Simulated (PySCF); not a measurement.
# U-wB97X-V/STO-3G run of GaHF (SMILES [F][GaH])

Aim: the vertical doublet–quartet gap of GaHF at U-wB97X-V/STO-3G, from 2 runs. 

The calculation is run with PySCF 2.14.0.

34 further runs of the same task are left out: 19 that didn't finish, 15 set aside as unsound or not needed.

### Step 1. The system as given

GaHF: 3 atoms, total charge 0, spin state doublet. As SMILES, `[F][GaH]`. The coordinates come from a PBE0-D4/def2-TZVP relaxation.

Bond lengths: F1–Ga2 1.767 Å, Ga2–H3 1.610 Å. Angles: F1–Ga2–H3 114.1°.

### Step 2. A single-point energy at U-wB97X-V/STO-3G

run.py reads:

```python
from pyscf import gto, dft

mol = gto.M(
    atom='F -1.252000 0.451400 -0.644800; Ga 0.292400 0.469800 0.214100; H 0.948600 -0.985900 0.417400',
    charge=0,
    max_memory=1860,
    basis='sto-3g',
    spin=1,
    verbose=3,
)

myscf = dft.UKS(mol)
myscf.xc = 'wb97x-v'
myscf.conv_tol = 1e-10
myscf.grids.level = 5
myscf.nlcgrids.level = 1
myscf.kernel()
if not myscf.converged:
    myscf = myscf.newton().run(myscf.mo_coeff, myscf.mo_occ)

e_final = myscf.e_tot
print(f'total energy: {e_final:.8f} hartree')
```

Command:

```
$ OMP_NUM_THREADS=1 python run.py
```

Log:

```text
converged SCF energy = -2001.03141815237  <S^2> = 0.75173919  2S+1 = 2.0017384
total energy: -2001.03141815 hartree
```

It took 27 s on 1 thread of Arm Neoverse V2, shared host; peak memory 0.21 GiB.

### Step 3. The quartet

run.py reads:

```python
from pyscf import gto, dft

molecule = gto.M(
    atom='''
F     -1.252000     0.451400    -0.644800
Ga     0.292400     0.469800     0.214100
H      0.948600    -0.985900     0.417400
''',
    charge=0,
    spin=3,
    verbose=3,
    max_memory=1860,
    basis='sto-3g',
)

mf = dft.UKS(molecule, xc='wb97x-v')
mf.conv_tol = 1e-10
mf.nlcgrids.level = 1
mf.grids.level = 5
mf.kernel()
if not mf.converged:
    mf = mf.newton().run(mf.mo_coeff, mf.mo_occ)

e_final = mf.e_tot
print('E(%s) = %.9f' % ('WB97X-V', e_final))
```

Command:

```
$ OMP_NUM_THREADS=1 python run.py
```

Log:

```text
WARN: HOMO -0.259664899143282 >= LUMO -0.63230563829774

converged SCF energy = -2000.96756295393  <S^2> = 3.7522525  2S+1 = 4.0011261
E(WB97X-V) = -2000.967562954
```

Wall time 28 s (1 thread of Arm Neoverse V2, shared host); peak memory 0.21 GiB.

### Step 4. Results

Level: U-wB97X-V/STO-3G.

```
                                        quantity           value
                           doublet: total energy  -2001.03142 Eh
                          doublet: dipole moment          1.33 D
     doublet: HOMO energy (highest over α and β)        -6.15 eV
      doublet: LUMO energy (lowest over α and β)         2.24 eV
                                   doublet: ⟨S²⟩           0.752
                           quartet: total energy  -2000.96756 Eh
                          quartet: dipole moment          0.33 D
     quartet: HOMO energy (highest over α and β)        -5.20 eV
      quartet: LUMO energy (lowest over α and β)        -0.03 eV
                                   quartet: ⟨S²⟩           3.752
vertical energy of the quartet above the doublet        1.738 eV
```

At this shape the quartet lies 1.74 eV (168 kJ/mol) above the doublet. In a minimal basis such a difference can be off by several eV, whatever the method. Mulliken charges (doublet) run from -0.14 on F1 to +0.22 on Ga2; they depend strongly on the basis.
